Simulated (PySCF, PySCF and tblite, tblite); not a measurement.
# C6H14Si: a path driven as ring inversion, and NMR exchange

Aim: the barrier and rate of ring inversion in C6H14Si (`C1CCC[SiH2]CC1`), and what it does to NMR lines.

Programs: PySCF 2.14.0 with density-fitted response routines of our own, and tblite 0.8.0. All values are computed, except where a source is named. Atoms count from 0 throughout.

## Step 1: The molecule as given

21 atoms, charge 0, multiplicity 1; geometry from: force field or distance geometry start.

Bonds of the start (Å): C0–C1 1.52, C0–C6 1.54, C0–H7 1.10, C0–H8 1.10, C1–C2 1.55, C1–H10 1.10, C1–H9 1.08, C2–C3 1.54, C2–H11 1.09, C2–H12 1.10, C3–H13 1.09, C3–H14 1.10, C3–Si4 1.87, C5–C6 1.53, C5–H17 1.10, C5–H18 1.10, C6–H19 1.10, C6–H20 1.09, Si4–C5 1.86, Si4–H15 1.49, Si4–H16 1.48.

## Step 2: GFN2-xTB relaxation, start minimum

What the job is given:

```
{"job": {"xc": "GFN2-xTB", "basis": "xTB", "kind": "relax"}, "charge": 0, "multiplicity": 1}
C     -0.965000    -1.382700    -0.278200
C      0.325000    -1.288100    -1.082300
C      1.530600    -0.677800    -0.331100
C      1.535600     0.862700    -0.353200
Si     0.412100     1.718100     0.872300
C     -1.156400     0.748200     1.146900
C     -1.696100    -0.048300    -0.038100
H     -0.795600    -1.897000     0.676200
H     -1.650900    -2.022100    -0.852400
H      0.153100    -0.775500    -2.019100
H      0.608200    -2.322700    -1.338000
H      2.424700    -1.010500    -0.854800
H      1.585400    -1.070400     0.695500
H      1.316100     1.211400    -1.359500
H      2.555300     1.197800    -0.126300
H      0.079800     3.068800     0.349000
H      1.112600     1.903400     2.166200
H     -1.004200     0.070800     2.002700
H     -1.921600     1.468300     1.468300
H     -2.737300    -0.292900     0.203400
H     -1.720400     0.555400    -0.947800
```

Run with:

```sh
$ OMP_NUM_THREADS=1 python ens_run.py task.json out
```

This one command runs the whole study; its stages follow in the order run.

The program printed:

```text
step      E/eV     max force
  0    -590.73658    1.053
  1    -590.77675    0.344
  2    -590.78712    0.221
  3    -590.79731    0.241
  4    -590.80222    0.239
  5    -590.80552    0.121
  6    -590.80781    0.125
  7    -590.80998    0.122
  8    -590.81162    0.132
  9    -590.81288    0.096
 10    -590.81381    0.067
 11    -590.81451    0.094
 12    -590.81499    0.071
 13    -590.81532    0.038
 14    -590.81565    0.042
 15    -590.81609    0.086
 16    -590.81658    0.101
 17    -590.81692    0.067
 18    -590.81707    0.021
 19    -590.81716    0.022
 20    -590.81727    0.036
 21    -590.81740    0.042
 22    -590.81750    0.025
 23    -590.81755    0.014
 24    -590.81758    0.014
 25    -590.81762    0.018
 26    -590.81765    0.015
 27    -590.81767    0.010
 28    -590.81769    0.009
 29    -590.81771    0.010
 30    -590.81772    0.011
 31    -590.81774    0.009
 32    -590.81775    0.007
 33    -590.81776    0.008
 34    -590.81777    0.007
 35    -590.81778    0.007
 36    -590.81779    0.005
 37    -590.81779    0.005
 38    -590.81780    0.005
 39    -590.81780    0.005
 40    -590.81780    0.004
 41    -590.81781    0.004
 42    -590.81781    0.003
 43    -590.81781    0.004
 44    -590.81781    0.004
 45    -590.81782    0.006
 46    -590.81783    0.006
 47    -590.81783    0.005
 48    -590.81783    0.004
 49    -590.81784    0.004
 50    -590.81784    0.005
 51    -590.81784    0.005
 52    -590.81785    0.005
 53    -590.81785    0.005
 54    -590.81786    0.005
 55    -590.81786    0.006
 56    -590.81787    0.005
 57    -590.81788    0.006
 58    -590.81788    0.006
 59    -590.81789    0.006
 60    -590.81790    0.006
 61    -590.81790    0.003
 62    -590.78259    0.819
 63    -590.80563    0.258
 64    -590.81266    0.172
 65    -590.81733    0.107
 66    -590.81822    0.078
 67    -590.81885    0.048
 68    -590.81933    0.052
 69    -590.81964    0.035
 70    -590.81975    0.021
 71    -590.81980    0.018
 72    -590.81984    0.018
 73    -590.81989    0.017
 74    -590.81993    0.014
 75    -590.81996    0.014
 76    -590.81999    0.013
 77    -590.82001    0.012
 78    -590.82003    0.012
 79    -590.82004    0.010
 80    -590.82006    0.009
 81    -590.82008    0.012
 82    -590.82010    0.012
 83    -590.82013    0.011
 84    -590.82016    0.013
 85    -590.82019    0.011
 86    -590.82022    0.014
 87    -590.82025    0.013
 88    -590.82029    0.015
 89    -590.82033    0.014
 90    -590.82036    0.016
 91    -590.82038    0.016
 92    -590.82042    0.014
 93    -590.82047    0.018
 94    -590.82052    0.016
 95    -590.82056    0.015
 96    -590.82060    0.018
 97    -590.82065    0.017
 98    -590.82071    0.021
 99    -590.82078    0.018
100    -590.82083    0.013
101    -590.82086    0.014
102    -590.82090    0.014
103    -590.82094    0.016
104    -590.82096    0.011
105    -590.82099    0.008
106    -590.82101    0.010
107    -590.82104    0.015
108    -590.82107    0.015
109    -590.82111    0.014
110    -590.82114    0.013
111    -590.82118    0.015
112    -590.82121    0.016
113    -590.82125    0.013
114    -590.82127    0.012
115    -590.82130    0.012
116    -590.82133    0.015
117    -590.82137    0.018
118    -590.82140    0.015
119    -590.82143    0.011
120    -590.82146    0.012
121    -590.82151    0.015
122    -590.82157    0.023
123    -590.82167    0.029
124    -590.82179    0.030
125    -590.82192    0.030
126    -590.82208    0.031
127    -590.82223    0.029
128    -590.82239    0.028
129    -590.82257    0.034
130    -590.82269    0.047
131    -590.82307    0.050
132    -590.82345    0.044
133    -590.82446    0.053
134    -590.82482    0.061
135    -590.82552    0.066
136    -590.82631    0.131
137    -590.82728    0.060
138    -590.82784    0.046
139    -590.82826    0.051
140    -590.82863    0.055
141    -590.82945    0.047
142    -590.82981    0.049
143    -590.83026    0.036
144    -590.83049    0.037
145    -590.83073    0.045
146    -590.83093    0.036
147    -590.83110    0.031
148    -590.83123    0.032
149    -590.83135    0.033
150    -590.83147    0.022
151    -590.83156    0.016
152    -590.83159    0.014
153    -590.83162    0.013
154    -590.83166    0.015
155    -590.83169    0.014
156    -590.83171    0.010
157    -590.83173    0.008
158    -590.83174    0.009
159    -590.83176    0.010
160    -590.83178    0.011
161    -590.83179    0.007
162    -590.83180    0.006
163    -590.83181    0.005
164    -590.83181    0.006
165    -590.83182    0.006
166    -590.83183    0.004
167    -590.83183    0.004
168    -590.83183    0.004
169    -590.83184    0.004
170    -590.83184    0.004
171    -590.83184    0.004
172    -590.83185    0.004
173    -590.83185    0.004
174    -590.83185    0.004
175    -590.83185    0.004
176    -590.83186    0.004
177    -590.83186    0.003
```

Wall time 0.77 s (1 thread of Intel Xeon Platinum 8488C, shared host).

Relaxing gained 0.095 eV and moved the atoms by 0.48 Å on average (rms).

## Step 3: Relaxed scan, ring torsion 5 driven

What the job is given:

```
{"job": {"xc": "GFN2-xTB", "basis": "xTB", "coordinate": [["t", [4, 5, 6, 0], 1.0]], "kind": "drive"}, "charge": 0, "multiplicity": 1}
C     -0.838767    -1.333460    -0.052918
C      0.359534    -1.363554    -1.004733
C      1.597471    -0.600184    -0.538914
C      1.413832     0.915233    -0.462943
Si     0.443795     1.508030     1.060612
C     -1.376050     0.945275     0.986900
C     -1.685975    -0.056888    -0.123661
H     -0.491824    -1.484378     0.971393
H     -1.475523    -2.185227    -0.305904
H      0.049777    -0.983629    -1.982141
H      0.653172    -2.408161    -1.144947
H      2.405223    -0.823251    -1.243586
H      1.908011    -0.980300     0.437458
H      0.946471     1.264635    -1.385183
H      2.402347     1.378198    -0.431268
H      0.502405     2.975932     1.115336
H      1.093899     0.963154     2.262873
H     -1.659903     0.502977     1.943645
H     -2.021835     1.815606     0.855426
H     -2.743856    -0.328057    -0.055058
H     -1.544223     0.420032    -1.095456
```

The program printed:

```text
point  coordinate     E/eV
  0     43.300     -590.81468
  1     29.000     -590.77976
  2     14.500     -590.74922
  3     -0.100     -590.74568
  4    -14.600     -590.77164
  5    -28.800     -590.79592
  6    -42.700     -590.78691
  7    -56.500     -590.72312
```

Run time: 2.4 s. Hardware: 1 thread of Intel Xeon Platinum 8488C, shared host.

The highest point is number 7, 2.1 kcal/mol above the first.

## Step 4: Relaxed scan, ring torsion 0 driven

What the job is given:

```
{"job": {"xc": "GFN2-xTB", "basis": "xTB", "coordinate": [["t", [6, 0, 1, 2], 1.0]], "kind": "drive"}, "charge": 0, "multiplicity": 1}
C     -0.699004    -1.379224     0.041698
C      0.231125    -1.035033    -1.130285
C      1.610856    -0.544279    -0.685518
C      1.632135     0.901520    -0.192764
Si     0.356061     1.341787     1.150016
C     -1.369812     1.083505     0.390915
C     -1.823673    -0.374971     0.297410
H     -0.101353    -1.476623     0.950168
H     -1.161736    -2.353416    -0.137074
H     -0.232359    -0.282969    -1.770253
H      0.376003    -1.929559    -1.741126
H      2.302267    -0.634348    -1.529497
H      1.981503    -1.203357     0.103538
H      1.464909     1.560647    -1.048502
H      2.636617     1.126239     0.170017
H      0.515558     2.765739     1.480893
H      0.550982     0.559395     2.377533
H     -2.116617     1.643980     0.954375
H     -1.361544     1.523818    -0.608539
H     -2.308584    -0.656589     1.235479
H     -2.574933    -0.468228    -0.492451
```

The program printed:

```text
point  coordinate     E/eV
  0     93.900     -590.76163
  1     81.000     -590.66342
  2     65.800     -590.75253
  3     53.000     -590.78991
  4     40.100     -590.77320
  5     27.000     -590.72374
  6     13.400     -590.67844
  7     -0.300     -590.65992
  8    -13.900     -590.67986
  9    -27.500     -590.72769
 10    -40.700     -590.77599
 11    -53.500     -590.79156
 12    -66.300     -590.75206
 13    -79.900     -590.68607
```

Run time: 4.2 s. Hardware: 1 thread of Intel Xeon Platinum 8488C, shared host.

The highest point is number 7, 2.3 kcal/mol above the first.

## Step 5: Relaxed scan, ring torsion 2 driven

What the job is given:

```
{"job": {"xc": "GFN2-xTB", "basis": "xTB", "coordinate": [["t", [1, 2, 3, 4], 1.0]], "kind": "drive"}, "charge": 0, "multiplicity": 1}
C     -0.908310    -0.890447    -0.885442
C      0.537646    -1.384946    -0.961718
C      1.565714    -0.568278    -0.176711
C      1.428669     0.943392    -0.370599
Si     0.198499     1.723722     0.855440
C     -1.488669     0.837715     0.878886
C     -1.433500    -0.650591     0.534594
H     -1.530752    -1.636664    -1.386100
H     -1.004924     0.034857    -1.456408
H      0.828289    -1.395000    -2.016279
H      0.579484    -2.418021    -0.605546
H      2.558937    -0.893628    -0.500449
H      1.490659    -0.804842     0.887129
H      1.169454     1.154024    -1.408536
H      2.402066     1.409283    -0.205003
H     -0.001346     3.139997     0.519197
H      0.799233     1.615326     2.195124
H     -1.935815     0.957380     1.867751
H     -2.172086     1.324184     0.179485
H     -0.809109    -1.178086     1.257332
H     -2.441782    -1.065586     0.622845
```

The program printed:

```text
point  coordinate     E/eV
  0     74.600     -590.74935
  1     61.200     -590.64016
  2     47.500     -590.50475
  3     32.600     -590.76100
  4     19.100     -590.78174
  5      5.300     -590.75224
  6     -8.700     -590.74380
  7    -22.600     -590.76223
  8    -36.400     -590.79813
  9    -49.900     -590.82512
 10    -63.400     -590.82794
 11    -77.100     -590.81461
```

Wall time 4.3 s (1 thread of Intel Xeon Platinum 8488C, shared host).

The highest point is number 2, 5.6 kcal/mol above the first.

## Step 6: Relaxed scan, ring torsion 4 driven

What the job is given:

```
{"job": {"xc": "GFN2-xTB", "basis": "xTB", "coordinate": [["t", [3, 4, 5, 6], 1.0]], "kind": "drive"}, "charge": 0, "multiplicity": 1}
C     -0.843056    -1.351513    -0.670742
C      0.677493    -1.319299    -0.498298
C      1.355667    -0.036773    -0.996006
C      1.679212     0.955906     0.119142
Si     0.172404     1.510616     1.146818
C     -1.455610     0.918622     0.363548
C     -1.648187    -0.597447     0.385425
H     -1.163809    -2.397131    -0.641249
H     -1.099539    -0.965283    -1.661057
H      1.085621    -2.165232    -1.057694
H      0.926012    -1.478770     0.553023
H      0.719447     0.445685    -1.740607
H      2.289685    -0.301561    -1.500870
H      2.159014     1.829644    -0.325926
H      2.425113     0.507556     0.778035
H      0.147174     2.978190     1.231531
H      0.259841     0.958754     2.508039
H     -2.279095     1.375634     0.916345
H     -1.547635     1.274906    -0.663923
H     -1.394087    -0.983959     1.375486
H     -2.705983    -0.821819     0.213368
```

The program printed:

```text
point  coordinate     E/eV
  0     51.800     -590.82079
  1     36.300     -590.81583
  2     20.900     -590.81776
  3      5.500     -590.82531
  4     -9.700     -590.82971
```

It took 2.2 s on 1 thread of Intel Xeon Platinum 8488C, shared host.

The highest point is number 1, 0.1 kcal/mol above the first.

## Step 7: Nudged elastic band, leg 2

What the job is given:

```
{"job": {"xc": "GFN2-xTB", "basis": "xTB", "kind": "neb"}, "charge": 0, "multiplicity": 1}
C     -0.700825    -1.376506     0.037743
C      0.231534    -1.034215    -1.133021
C      1.611414    -0.544775    -0.687420
C      1.632950     0.901155    -0.195107
Si     0.359133     1.340120     1.150294
C     -1.367685     1.086651     0.391254
C     -1.824328    -0.370590     0.291356
H     -0.105139    -1.474425     0.947389
H     -1.164928    -2.349929    -0.141520
H     -0.230081    -0.281927    -1.774108
H      0.375999    -1.929388    -1.742973
H      2.302946    -0.635610    -1.531259
H      1.981252    -1.203924     0.101977
H      1.463324     1.559939    -1.050632
H      2.637993     1.126717     0.165542
H      0.520272     2.762788     1.485898
H      0.556220     0.554836     2.375664
H     -2.113461     1.645911     0.957271
H     -1.359137     1.531282    -0.606320
H     -2.314254    -0.653769     1.226386
H     -2.572101    -0.459810    -0.502280
```

The program printed:

```text
image   E - E0 / eV
  0       0.0000
  1       0.0262
  2       0.0201
  3       0.0926
  4       0.1309
  5       0.0567
  6       0.0063
```

It took 2.4 s on 1 thread of Intel Xeon Platinum 8488C, shared host; peak memory 0.2 GiB.

The highest point is number 4, 3.0 kcal/mol above the first.

## Step 8: Saddle search, leg 2

What the job is given:

```
{"job": {"xc": "GFN2-xTB", "basis": "xTB", "kind": "saddle"}, "charge": 0, "multiplicity": 1}
C     -0.861578    -1.468717    -0.273080
C      0.296933    -0.998619    -1.160235
C      1.577177    -0.552483    -0.444408
C      1.651100     0.952791    -0.194405
Si     0.360249     1.526578     1.069962
C     -1.338755     1.037356     0.371315
C     -1.665062    -0.444033     0.560144
H     -0.470643    -2.233114     0.402595
H     -1.565229    -1.974735    -0.939852
H     -0.039246    -0.210113    -1.834976
H      0.553633    -1.860169    -1.785371
H      2.433497    -0.841386    -1.061795
H      1.670147    -1.086864     0.503296
H      1.509509     1.475142    -1.143504
H      2.655203     1.207946     0.146742
H      0.439531     2.978003     1.278103
H      0.594172     0.846299     2.352798
H     -2.114453     1.608349     0.885648
H     -1.418145     1.303058    -0.683419
H     -1.542891    -0.678531     1.619703
H     -2.725148    -0.586757     0.330740
```

The program printed:

```text
step      E/eV     max force
  0    -590.66986   0.0399
  1    -590.68119   0.0825
  2    -590.67408   0.0319
  3    -590.68043   0.0437
  4    -590.68486   0.0335
  5    -590.68684   0.0508
  6    -590.68715   0.0000
lowest wavenumbers (cm-1): -123.4 155.1 198.6 226.9 281.6 347.8
```

Run time: 4.6 s. Hardware: 1 thread of Intel Xeon Platinum 8488C, shared host; peak memory 0.2 GiB.

Point group C1; 1 imaginary mode, 123i cm⁻¹, carried by C0, C6, H7, H8. Steps downhill from it reached both ends.

## Step 9: Nudged elastic band, leg 3

What the job is given:

```
{"job": {"xc": "GFN2-xTB", "basis": "xTB", "kind": "neb"}, "charge": 0, "multiplicity": 1}
C     -0.970177    -1.394410    -0.520106
C      0.287989    -0.893326    -1.232230
C      1.491577    -0.646087    -0.315682
C      1.715590     0.844008    -0.059275
Si     0.275287     1.723534     0.825760
C     -1.416140     0.932958     0.452510
C     -1.420545    -0.578233     0.692865
H     -0.808786    -2.426452    -0.196316
H     -1.781287    -1.409215    -1.254040
H      0.057628     0.030719    -1.765712
H      0.548583    -1.637888    -1.989007
H      2.391889    -1.058699    -0.780120
H      1.353837    -1.171155     0.630767
H      1.912361     1.328963    -1.017801
H      2.623980     0.970250     0.532966
H      0.254291     3.138736     0.431516
H      0.488404     1.619055     2.278777
H     -2.151577     1.396602     1.112839
H     -1.754293     1.139383    -0.563332
H     -0.785392    -0.810170     1.550839
H     -2.430864    -0.908071     0.952815
```

The program printed:

```text
image   E - E0 / eV
  0       0.0000
  1       0.0386
  2       0.1096
  3       0.1344
  4       0.0983
  5       0.0280
  6       0.0000
```

Wall time 1.3 s (1 thread of Intel Xeon Platinum 8488C, shared host); peak memory 0.2 GiB.

The highest point is number 3, 3.1 kcal/mol above the first.

## Step 10: Saddle search, leg 3

What the job is given:

```
{"job": {"xc": "GFN2-xTB", "basis": "xTB", "kind": "saddle"}, "charge": 0, "multiplicity": 1}
C     -1.013330    -1.193504    -0.707901
C      0.471287    -1.199193    -1.141954
C      1.528778    -0.605083    -0.210078
C      1.569324     0.924008    -0.203721
Si     0.260746     1.736984     0.905906
C     -1.438377     0.922288     0.669998
C     -1.392544    -0.607268     0.652718
H     -1.360166    -2.230700    -0.717671
H     -1.599282    -0.666023    -1.464177
H      0.557395    -0.685158    -2.102821
H      0.756266    -2.239227    -1.319533
H      2.497725    -0.971343    -0.565085
H      1.402037    -0.988379     0.803031
H      1.480150     1.280945    -1.231092
H      2.555460     1.244748     0.140094
H      0.178779     3.172507     0.607990
H      0.666616     1.549371     2.308798
H     -2.080105     1.240933     1.493362
H     -1.925665     1.273486    -0.241640
H     -0.723292    -0.973336     1.432149
H     -2.391802    -0.986054     0.891627
```

The program printed:

```text
step      E/eV     max force
  0    -590.66012   0.0345
  1    -590.66081   0.0024
lowest wavenumbers (cm-1): -139.3 102.5 227.4 234.6 311.6 315.6
```

It took 3 s on 1 thread of Intel Xeon Platinum 8488C, shared host; peak memory 0.2 GiB.

Point group Cs; 1 imaginary mode, 139i cm⁻¹, carried by C0, C1, H8, H9. Steps downhill from it reached both ends.

(Part 1 of 3 ends here.)
